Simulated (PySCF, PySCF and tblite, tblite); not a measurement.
# C₆H₁₀O: conformers and averaged spectra

Aim: find the conformers of C₆H₁₀O (`C=CC(=O)C(C)C`), weigh them, and average their properties.

Programs: PySCF 2.14.0 with density-fitted response routines of our own, and tblite 0.8.0. All values are computed, except where a source is named. Atoms count from 0 throughout.

## 1. The molecule as given

17 atoms, charge 0, multiplicity 1; geometry from: MMFF94s geometry.

Bonds of the start (Å): C0–C1 1.35, C0–H7 1.08, C0–H8 1.08, C1–C2 1.49, C1–H9 1.07, C2–C4 1.54, C2–O3 1.21, C4–C5 1.52, C4–C6 1.52, C4–H10 1.10, C5–H11 1.10, C5–H12 1.10, C5–H13 1.10, C6–H14 1.09, C6–H15 1.10, C6–H16 1.10.

## 2. GFN2-xTB relaxation, conformer 1

The job: settings as JSON, then the geometry in Å.

```
{"job": {"xc": "GFN2-xTB", "basis": "xTB", "kind": "relax"}, "charge": 0, "multiplicity": 1}
C      2.914900    -0.283000    -0.823000
C      1.676000     0.258900    -0.770100
C      0.537500    -0.527900    -0.210300
O      0.679600    -1.664800     0.189400
C     -0.820300     0.188700    -0.172100
C     -0.905400     1.075900     1.056400
C     -1.967800    -0.811400    -0.208000
H      3.108500    -1.288300    -0.474500
H      3.747700     0.282000    -1.217200
H      1.484600     1.262700    -1.098200
H     -0.903400     0.810400    -1.081300
H     -0.799900     0.483600     1.978200
H     -1.863600     1.606300     1.109200
H     -0.098500     1.826300     1.057300
H     -1.896900    -1.460200    -1.077600
H     -2.936500    -0.298400    -0.235500
H     -1.963600    -1.448700     0.690200
```

Started as:

```console
> OMP_NUM_THREADS=1 python ens_run.py task.json out
```

This one command runs the whole study; its stages follow in the order run.

Standard output:

```text
step      E/eV     max force
  0    -597.70585    1.491
  1    -597.73591    1.124
  2    -597.74848    0.210
  3    -597.75180    0.203
  4    -597.75694    0.155
  5    -597.75883    0.174
  6    -597.76194    0.157
  7    -597.76385    0.144
  8    -597.76533    0.121
  9    -597.76629    0.103
 10    -597.76717    0.084
 11    -597.76787    0.066
 12    -597.76841    0.047
 13    -597.76872    0.037
 14    -597.76872    0.037
 15    -597.76885    0.035
 16    -597.76918    0.029
 17    -597.76926    0.032
 18    -597.76947    0.041
 19    -597.76973    0.035
 20    -597.76991    0.043
 21    -597.77014    0.037
 22    -597.77036    0.054
 23    -597.77056    0.043
 24    -597.77072    0.031
 25    -597.77089    0.035
 26    -597.77107    0.047
 27    -597.77126    0.037
 28    -597.77140    0.029
 29    -597.77149    0.021
 30    -597.77156    0.022
 31    -597.77162    0.022
 32    -597.77169    0.021
 33    -597.77177    0.020
 34    -597.77185    0.021
 35    -597.77194    0.024
 36    -597.77206    0.026
 37    -597.77220    0.027
 38    -597.77234    0.027
 39    -597.77245    0.030
 40    -597.77255    0.027
 41    -597.77267    0.026
 42    -597.77283    0.030
 43    -597.77298    0.033
 44    -597.77310    0.027
 45    -597.77320    0.023
 46    -597.77330    0.022
 47    -597.77340    0.020
 48    -597.77347    0.020
 49    -597.77352    0.015
 50    -597.77356    0.016
 51    -597.77359    0.014
 52    -597.77362    0.012
 53    -597.77364    0.012
 54    -597.77365    0.010
 55    -597.77367    0.011
 56    -597.77369    0.012
 57    -597.77371    0.012
 58    -597.77374    0.015
 59    -597.77379    0.019
 60    -597.77383    0.017
 61    -597.77388    0.015
 62    -597.77391    0.013
 63    -597.77393    0.013
 64    -597.77396    0.014
 65    -597.77399    0.011
 66    -597.77400    0.008
 67    -597.77401    0.006
 68    -597.77402    0.007
 69    -597.77402    0.007
 70    -597.77403    0.006
 71    -597.77404    0.006
 72    -597.77405    0.008
 73    -597.77407    0.012
 74    -597.77410    0.016
 75    -597.77415    0.018
 76    -597.77420    0.016
 77    -597.77424    0.014
 78    -597.77427    0.014
 79    -597.77430    0.012
 80    -597.77433    0.017
 81    -597.77437    0.016
 82    -597.77440    0.015
 83    -597.77442    0.013
 84    -597.77444    0.012
 85    -597.77446    0.012
 86    -597.77447    0.013
 87    -597.77450    0.018
 88    -597.77452    0.016
 89    -597.77454    0.015
 90    -597.77456    0.013
 91    -597.77457    0.009
 92    -597.77458    0.006
 93    -597.77458    0.005
 94    -597.77458    0.005
 95    -597.77459    0.003
```

Gain 0.069 eV; displacement 0.10 Å root mean square.

GFN2-xTB relaxation, conformer 2:

The job: settings as JSON, then the geometry in Å.

```
{"job": {"xc": "GFN2-xTB", "basis": "xTB", "kind": "relax"}, "charge": 0, "multiplicity": 1}
C      2.829500     0.251200     0.389900
C      1.499300     0.048100     0.497500
C      0.586300     0.341100    -0.621900
O      1.005900     0.799900    -1.696700
C     -0.914400     0.081500    -0.423000
C     -1.498600     0.956000     0.674200
C     -1.193800    -1.393600    -0.197400
H      3.261300     0.652600    -0.520600
H      3.500800     0.033000     1.212500
H      1.077200    -0.350000     1.427500
H     -1.405200     0.367400    -1.373000
H     -1.112400     0.672600     1.664400
H     -2.589700     0.868100     0.716800
H     -1.240400     2.009800     0.509500
H     -2.275600    -1.581600    -0.200100
H     -0.804600    -1.736900     0.782100
H     -0.732600    -2.007200    -0.971900
```

Standard output:

```text
step      E/eV     max force
  0    -597.66916    2.092
  1    -597.70753    2.185
  2    -597.73843    0.332
  3    -597.74212    0.270
  4    -597.74593    0.108
  5    -597.74716    0.125
  6    -597.74918    0.159
  7    -597.75103    0.139
  8    -597.75260    0.115
  9    -597.75355    0.071
 10    -597.75429    0.075
 11    -597.75507    0.079
 12    -597.75590    0.088
 13    -597.75656    0.065
 14    -597.75697    0.052
 15    -597.75726    0.044
 16    -597.75754    0.043
 17    -597.75780    0.050
 18    -597.75802    0.043
 19    -597.75820    0.038
 20    -597.75820    0.038
 21    -597.75828    0.033
 22    -597.75845    0.043
 23    -597.75851    0.036
 24    -597.75858    0.039
 25    -597.75874    0.025
 26    -597.75881    0.023
 27    -597.75892    0.025
 28    -597.75902    0.027
 29    -597.75913    0.029
 30    -597.75923    0.029
 31    -597.75932    0.022
 32    -597.75939    0.021
 33    -597.75947    0.021
 34    -597.75954    0.018
 35    -597.75958    0.014
 36    -597.75961    0.015
 37    -597.75964    0.016
 38    -597.75968    0.020
 39    -597.75972    0.018
 40    -597.75975    0.012
 41    -597.75978    0.011
 42    -597.75980    0.012
 43    -597.75983    0.013
 44    -597.75984    0.013
 45    -597.75986    0.010
 46    -597.75987    0.010
 47    -597.75989    0.011
 48    -597.75991    0.009
 49    -597.75992    0.009
 50    -597.75993    0.011
 51    -597.75995    0.013
 52    -597.75996    0.010
 53    -597.75997    0.007
 54    -597.75998    0.008
 55    -597.75999    0.008
 56    -597.76000    0.010
 57    -597.76002    0.010
 58    -597.76003    0.009
 59    -597.76005    0.011
 60    -597.76006    0.010
 61    -597.76008    0.008
 62    -597.76008    0.005
 63    -597.76009    0.004
```

Gain 0.091 eV; displacement 0.05 Å root mean square.

## 3. GFN2-xTB relaxation, conformer 3

The job: settings as JSON, then the geometry in Å.

```
{"job": {"xc": "GFN2-xTB", "basis": "xTB", "kind": "relax"}, "charge": 0, "multiplicity": 1}
C      2.515400     0.260400    -0.136300
C      1.790200    -0.838100    -0.392100
C      0.333900    -1.012700    -0.186000
O     -0.167900    -2.090300    -0.498400
C     -0.520800     0.145300     0.348800
C     -1.782700    -0.382300     1.028600
C     -0.893700     1.087200    -0.806300
H      2.079400     1.187700     0.243400
H      3.583400     0.264600    -0.313500
H      2.284900    -1.734800    -0.757000
H      0.052000     0.689300     1.096900
H     -1.519900    -1.082800     1.835700
H     -2.434500    -0.912000     0.339000
H     -2.349100     0.438900     1.468300
H     -1.471900     0.566700    -1.571500
H     -0.007400     1.500700    -1.274200
H     -1.498400     1.924300    -0.435300
```

Standard output:

```text
step      E/eV     max force
  0    -597.67105    1.223
  1    -597.68827    1.364
  2    -597.70399    0.226
  3    -597.70752    0.197
  4    -597.71145    0.237
  5    -597.71335    0.153
  6    -597.71600    0.182
  7    -597.71795    0.176
  8    -597.71959    0.124
  9    -597.72059    0.093
 10    -597.72130    0.071
 11    -597.72186    0.072
 12    -597.72233    0.049
 13    -597.72272    0.056
 14    -597.72307    0.057
 15    -597.72344    0.063
 16    -597.72384    0.054
 17    -597.72417    0.044
 18    -597.72440    0.041
 19    -597.72457    0.037
 20    -597.72457    0.037
 21    -597.72465    0.033
 22    -597.72482    0.029
 23    -597.72490    0.029
 24    -597.72504    0.044
 25    -597.72514    0.035
 26    -597.72524    0.029
 27    -597.72534    0.026
 28    -597.72544    0.031
 29    -597.72556    0.035
 30    -597.72570    0.043
 31    -597.72584    0.036
 32    -597.72597    0.029
 33    -597.72610    0.028
 34    -597.72622    0.026
 35    -597.72631    0.021
 36    -597.72638    0.024
 37    -597.72644    0.023
 38    -597.72654    0.025
 39    -597.72668    0.031
 40    -597.72680    0.027
 41    -597.72689    0.020
 42    -597.72694    0.020
 43    -597.72700    0.023
 44    -597.72710    0.028
 45    -597.72720    0.027
 46    -597.72726    0.017
 47    -597.72730    0.015
 48    -597.72734    0.019
 49    -597.72740    0.025
 50    -597.72749    0.029
 51    -597.72760    0.024
 52    -597.72769    0.019
 53    -597.72778    0.024
 54    -597.72787    0.029
 55    -597.72797    0.030
 56    -597.72807    0.027
 57    -597.72816    0.023
 58    -597.72825    0.024
 59    -597.72835    0.025
 60    -597.72844    0.025
 61    -597.72851    0.025
 62    -597.72856    0.020
 63    -597.72859    0.012
 64    -597.72861    0.011
 65    -597.72862    0.009
 66    -597.72864    0.013
 67    -597.72866    0.013
 68    -597.72869    0.013
 69    -597.72872    0.016
 70    -597.72875    0.018
 71    -597.72879    0.019
 72    -597.72884    0.019
 73    -597.72890    0.017
 74    -597.72895    0.021
 75    -597.72900    0.020
 76    -597.72906    0.020
 77    -597.72913    0.023
 78    -597.72920    0.034
 79    -597.72929    0.028
 80    -597.72943    0.037
 81    -597.72965    0.047
 82    -597.72986    0.054
 83    -597.72996    0.086
 84    -597.73006    0.041
 85    -597.73017    0.025
 86    -597.73038    0.026
 87    -597.73049    0.021
 88    -597.73058    0.017
 89    -597.73062    0.017
 90    -597.73064    0.012
 91    -597.73067    0.008
 92    -597.73068    0.007
 93    -597.73069    0.006
 94    -597.73069    0.005
 95    -597.73069    0.004
```

Gain 0.060 eV; displacement 0.15 Å root mean square.

## 4. Shieldings, conformer 1: WP04/pcSseg-1 in chloroform

The job: settings as JSON, then the geometry in Å.

```
{"job": {"xc": "WP04", "basis": "pcSseg-1", "solvent": "chloroform", "kind": "nmr", "pop": true}, "charge": 0, "multiplicity": 1}
C      2.880944    -0.226298    -0.752421
C      1.648638     0.263492    -0.708117
C      0.504002    -0.567932    -0.266012
O      0.629129    -1.726037     0.058571
C     -0.831075     0.161141    -0.228927
C     -0.831270     1.080156     0.998302
C     -1.990735    -0.826458    -0.169939
H      3.064488    -1.247129    -0.457318
H      3.727693     0.354920    -1.076144
H      1.432377     1.280763    -1.002113
H     -0.913418     0.776236    -1.132023
H     -0.743957     0.486691     1.905774
H     -1.760964     1.643059     1.041404
H     -0.001785     1.783159     0.965345
H     -1.996704    -1.455795    -1.056698
H     -2.939104    -0.298482    -0.106751
H     -1.885258    -1.469457     0.700124
```

Standard output:

```text
coarse grid: 13808 points
cycle   1  E = -317.0134359017  dE =  7.130e-01  |g| = 1.146e+00  |ddm| = 3.665e+00
cycle   2  E = -316.2859774030  dE =  7.275e-01  |g| = 2.167e+00  |ddm| = 3.185e+00
cycle   3  E = -317.2334872956  dE = -9.475e-01  |g| = 4.056e-01  |ddm| = 2.696e+00
cycle   4  E = -317.2697090702  dE = -3.622e-02  |g| = 9.308e-02  |ddm| = 3.658e-01
cycle   5  E = -317.2716331187  dE = -1.924e-03  |g| = 2.814e-02  |ddm| = 8.291e-02
cycle   6  E = -317.2718096431  dE = -1.765e-04  |g| = 8.787e-03  |ddm| = 2.655e-02
cycle   7  E = -317.2718247288  dE = -1.509e-05  |g| = 3.993e-03  |ddm| = 7.961e-03
cycle   8  E = -317.2718287731  dE = -4.044e-06  |g| = 6.935e-04  |ddm| = 3.615e-03
final grid: 132176 points
cycle   9  E = -317.3523922762  dE = -6.970e-05  |g| = 1.185e-02  |ddm| = 4.223e-02
cycle  10  E = -317.3523254308  dE =  6.685e-05  |g| = 2.182e-02  |ddm| = 2.344e-02
cycle  11  E = -317.3524211263  dE = -9.570e-05  |g| = 4.254e-03  |ddm| = 1.744e-02
cycle  12  E = -317.3524245952  dE = -3.469e-06  |g| = 3.115e-04  |ddm| = 2.988e-03
cycle  13  E = -317.3524246075  dE = -1.232e-08  |g| = 2.241e-04  |ddm| = 4.725e-04
cycle  14  E = -317.3524246192  dE = -1.167e-08  |g| = 6.963e-05  |ddm| = 2.143e-04
cycle  15  E = -317.3524246203  dE = -1.182e-09  |g| = 1.762e-05  |ddm| = 5.626e-05
cycle  16  E = -317.3524246204  dE = -7.435e-11  |g| = 2.861e-06  |ddm| = 1.387e-05
converged SCF energy = -317.3524246204

GIAO shielding tensors (ppm)
atom      isotropic    diamagn.    paramagn.     s11        s22        s33       span
  0 C       37.148     253.315    -216.167    -81.467     26.932    165.980    247.447
  1 C       35.147     259.170    -224.024    -79.032     50.730    133.742    212.774
  2 C      -36.309     253.826    -290.135   -126.077    -69.169     86.320    212.397
  3 O     -221.981     406.218    -628.199   -722.247   -340.559    396.862   1119.109
  4 C      126.296     252.933    -126.637    110.596    119.357    148.936     38.340
  5 C      152.900     249.732     -96.832    140.009    145.689    173.001     32.993
  6 C      155.932     247.282     -91.351    146.345    149.467    171.983     25.637
  7 H       25.274      31.572      -6.299     22.387     24.310     29.124      6.737
  8 H       25.996      27.983      -1.986     23.602     25.636     28.752      5.150
  9 H       25.389      33.961      -8.572     21.232     24.403     30.531      9.298
 10 H       29.353      34.112      -4.759     25.659     29.190     33.210      7.551
 11 H       31.163      32.214      -1.051     27.780     29.617     36.091      8.311
 12 H       30.671      30.442       0.229     27.042     28.599     36.373      9.331
 13 H       30.535      32.408      -1.873     26.317     29.436     35.852      9.534
 14 H       30.853      30.466       0.387     27.239     28.229     37.092      9.853
 15 H       31.126      29.468       1.658     27.151     29.473     36.754      9.602
 16 H       30.545      31.589      -1.044     27.401     28.875     35.360      7.959
```

It took 22 s on 1 thread of Arm Neoverse V1, shared host; peak memory 0.86 GiB.

Key values: HOMO -8.44 eV, LUMO -3.77 eV; dipole 3.48 D.

## 5. Single-point energy, conformer 1: B3LYP/def2-SVP in chloroform

The job, as its differences from that of step 4:

```diff
@@ -1,2 +1,2 @@
-{"job": {"xc": "WP04", "basis": "pcSseg-1", "solvent": "chloroform", "kind": "nmr", "pop": true}, "charge": 0, "multiplicity": 1}
+{"job": {"xc": "B3LYP", "basis": "def2-SVP", "solvent": "chloroform", "kind": "sp"}, "charge": 0, "multiplicity": 1}
 C      2.880944    -0.226298    -0.752421
```

Standard output:

```text
coarse grid: 13808 points
cycle   1  E = -309.4241687683  dE =  7.352e-01  |g| = 8.356e-01  |ddm| = 4.260e+00
cycle   2  E = -309.0326117639  dE =  3.916e-01  |g| = 1.627e+00  |ddm| = 3.108e+00
cycle   3  E = -309.5616498779  dE = -5.290e-01  |g| = 2.073e-01  |ddm| = 2.400e+00
cycle   4  E = -309.5719440178  dE = -1.029e-02  |g| = 5.384e-02  |ddm| = 2.644e-01
cycle   5  E = -309.5726098195  dE = -6.658e-04  |g| = 1.373e-02  |ddm| = 6.258e-02
cycle   6  E = -309.5726551352  dE = -4.532e-05  |g| = 3.882e-03  |ddm| = 1.663e-02
cycle   7  E = -309.5726582388  dE = -3.104e-06  |g| = 1.670e-03  |ddm| = 4.654e-03
final grid: 132176 points
cycle   8  E = -309.6399845494  dE = -4.328e-05  |g| = 7.817e-03  |ddm| = 3.930e-02
cycle   9  E = -309.6399620717  dE =  2.248e-05  |g| = 1.276e-02  |ddm| = 1.982e-02
cycle  10  E = -309.6399989987  dE = -3.693e-05  |g| = 2.172e-03  |ddm| = 1.432e-02
cycle  11  E = -309.6399999378  dE = -9.391e-07  |g| = 2.612e-04  |ddm| = 2.214e-03
cycle  12  E = -309.6399999483  dE = -1.049e-08  |g| = 1.624e-04  |ddm| = 3.882e-04
cycle  13  E = -309.6399999548  dE = -6.516e-09  |g| = 3.391e-05  |ddm| = 1.772e-04
cycle  14  E = -309.6399999551  dE = -2.882e-10  |g| = 6.493e-06  |ddm| = 4.142e-05
converged SCF energy = -309.6399999551
```

It took 8.1 s on 1 thread of Arm Neoverse V1, shared host; peak memory 0.73 GiB.

Key values: HOMO -6.88 eV, LUMO -1.65 eV; dipole 3.14 D.

## 6. Shieldings, conformer 2: WP04/pcSseg-1 in chloroform

The job: settings as JSON, then the geometry in Å.

```
{"job": {"xc": "WP04", "basis": "pcSseg-1", "solvent": "chloroform", "kind": "nmr", "pop": false}, "charge": 0, "multiplicity": 1}
C      2.772651     0.237919     0.417465
C      1.462093     0.043096     0.495136
C      0.576095     0.354700    -0.648491
O      1.002770     0.795726    -1.692438
C     -0.908980     0.092117    -0.448163
C     -1.463910     0.960819     0.681762
C     -1.165626    -1.393118    -0.188335
H      3.206116     0.629015    -0.489330
H      3.442512     0.020470     1.232195
H      1.005744    -0.347276     1.391883
H     -1.404803     0.374648    -1.383139
H     -1.027560     0.690364     1.640240
H     -2.541888     0.831005     0.749321
H     -1.255056     2.011192     0.491210
H     -2.236660    -1.578105    -0.142499
H     -0.724444    -1.713014     0.752513
H     -0.746053    -1.997529    -0.989526
```

Standard output:

```text
coarse grid: 13808 points
cycle   1  E = -317.0150005624  dE =  7.080e-01  |g| = 1.142e+00  |ddm| = 3.652e+00
cycle   2  E = -316.3130827374  dE =  7.019e-01  |g| = 2.141e+00  |ddm| = 3.357e+00
cycle   3  E = -317.2313686858  dE = -9.183e-01  |g| = 4.112e-01  |ddm| = 2.852e+00
cycle   4  E = -317.2686554862  dE = -3.729e-02  |g| = 9.301e-02  |ddm| = 3.746e-01
cycle   5  E = -317.2705419853  dE = -1.886e-03  |g| = 3.125e-02  |ddm| = 8.356e-02
cycle   6  E = -317.2707583567  dE = -2.164e-04  |g| = 9.925e-03  |ddm| = 2.831e-02
cycle   7  E = -317.2707776091  dE = -1.925e-05  |g| = 4.623e-03  |ddm| = 8.963e-03
cycle   8  E = -317.2707830725  dE = -5.463e-06  |g| = 5.755e-04  |ddm| = 4.221e-03
final grid: 132176 points
cycle   9  E = -317.3512632156  dE = -7.026e-05  |g| = 1.148e-02  |ddm| = 4.887e-02
cycle  10  E = -317.3511958529  dE =  6.736e-05  |g| = 2.162e-02  |ddm| = 2.355e-02
cycle  11  E = -317.3512904347  dE = -9.458e-05  |g| = 4.026e-03  |ddm| = 1.784e-02
cycle  12  E = -317.3512935198  dE = -3.085e-06  |g| = 3.354e-04  |ddm| = 2.873e-03
cycle  13  E = -317.3512935366  dE = -1.675e-08  |g| = 2.219e-04  |ddm| = 5.146e-04
cycle  14  E = -317.3512935478  dE = -1.119e-08  |g| = 7.563e-05  |ddm| = 2.211e-04
cycle  15  E = -317.3512935492  dE = -1.392e-09  |g| = 1.969e-05  |ddm| = 6.379e-05
cycle  16  E = -317.3512935493  dE = -9.197e-11  |g| = 2.617e-06  |ddm| = 1.481e-05
converged SCF energy = -317.3512935493

GIAO shielding tensors (ppm)
atom      isotropic    diamagn.    paramagn.     s11        s22        s33       span
  0 C       35.871     252.865    -216.995    -84.657     25.866    166.403    251.060
  1 C       40.051     260.690    -220.639    -78.778     50.796    148.134    226.913
  2 C      -36.889     252.642    -289.532   -126.700    -70.065     86.097    212.797
  3 O     -236.650     404.938    -641.588   -722.039   -341.229    353.318   1075.357
  4 C      124.218     251.666    -127.448    110.819    111.383    150.453     39.634
  5 C      154.092     249.178     -95.086    143.397    145.605    173.275     29.878
  6 C      154.101     249.352     -95.250    143.403    145.608    173.293     29.890
  7 H       25.232      31.171      -5.939     22.341     24.285     29.068      6.727
  8 H       25.932      28.700      -2.768     23.308     25.555     28.934      5.625
  9 H       25.285      35.083      -9.797     20.413     24.119     31.323     10.910
 10 H       29.503      33.076      -3.573     27.537     27.549     33.422      5.886
 11 H       30.763      32.334      -1.571     27.260     29.936     35.094      7.834
 12 H       30.701      29.653       1.048     27.333     28.288     36.483      9.150
 13 H       30.819      30.855      -0.036     27.022     28.536     36.898      9.876
 14 H       30.701      29.766       0.936     27.331     28.288     36.484      9.153
 15 H       30.763      32.466      -1.703     27.263     29.932     35.095      7.832
 16 H       30.819      31.069      -0.250     27.026     28.534     36.898      9.872
```

Run time: 20 s. Hardware: 1 thread of Arm Neoverse V1, shared host; peak memory 0.96 GiB.

In short: HOMO -8.38 eV, LUMO -3.78 eV; dipole 3.62 D.

## 7. Single-point energy, conformer 2: B3LYP/def2-SVP in chloroform

The job, as its differences from that of step 6:

```diff
@@ -1,2 +1,2 @@
-{"job": {"xc": "WP04", "basis": "pcSseg-1", "solvent": "chloroform", "kind": "nmr", "pop": false}, "charge": 0, "multiplicity": 1}
+{"job": {"xc": "B3LYP", "basis": "def2-SVP", "solvent": "chloroform", "kind": "sp"}, "charge": 0, "multiplicity": 1}
 C      2.772651     0.237919     0.417465
```

Standard output:

```text
coarse grid: 13808 points
cycle   1  E = -309.4222443520  dE =  7.328e-01  |g| = 8.372e-01  |ddm| = 4.226e+00
cycle   2  E = -309.0359197698  dE =  3.863e-01  |g| = 1.622e+00  |ddm| = 3.330e+00
cycle   3  E = -309.5591456481  dE = -5.232e-01  |g| = 2.112e-01  |ddm| = 2.596e+00
cycle   4  E = -309.5698371902  dE = -1.069e-02  |g| = 5.531e-02  |ddm| = 2.683e-01
cycle   5  E = -309.5705349068  dE = -6.977e-04  |g| = 1.530e-02  |ddm| = 6.636e-02
cycle   6  E = -309.5705899813  dE = -5.507e-05  |g| = 4.617e-03  |ddm| = 1.754e-02
cycle   7  E = -309.5705943802  dE = -4.399e-06  |g| = 2.048e-03  |ddm| = 5.260e-03
final grid: 132176 points
cycle   8  E = -309.6379730649  dE = -4.280e-05  |g| = 8.148e-03  |ddm| = 4.343e-02
cycle   9  E = -309.6379457503  dE =  2.731e-05  |g| = 1.379e-02  |ddm| = 2.154e-02
cycle  10  E = -309.6379886951  dE = -4.294e-05  |g| = 2.176e-03  |ddm| = 1.563e-02
cycle  11  E = -309.6379896334  dE = -9.383e-07  |g| = 2.776e-04  |ddm| = 2.228e-03
cycle  12  E = -309.6379896457  dE = -1.222e-08  |g| = 1.688e-04  |ddm| = 4.010e-04
cycle  13  E = -309.6379896528  dE = -7.104e-09  |g| = 3.533e-05  |ddm| = 1.963e-04
cycle  14  E = -309.6379896531  dE = -3.096e-10  |g| = 7.435e-06  |ddm| = 4.656e-05
converged SCF energy = -309.6379896531
```

Wall time 8.1 s (1 thread of Arm Neoverse V1, shared host); peak memory 0.73 GiB.

Key values: HOMO -6.80 eV, LUMO -1.66 eV; dipole 3.23 D.

(Continued in part 2 of 3.)
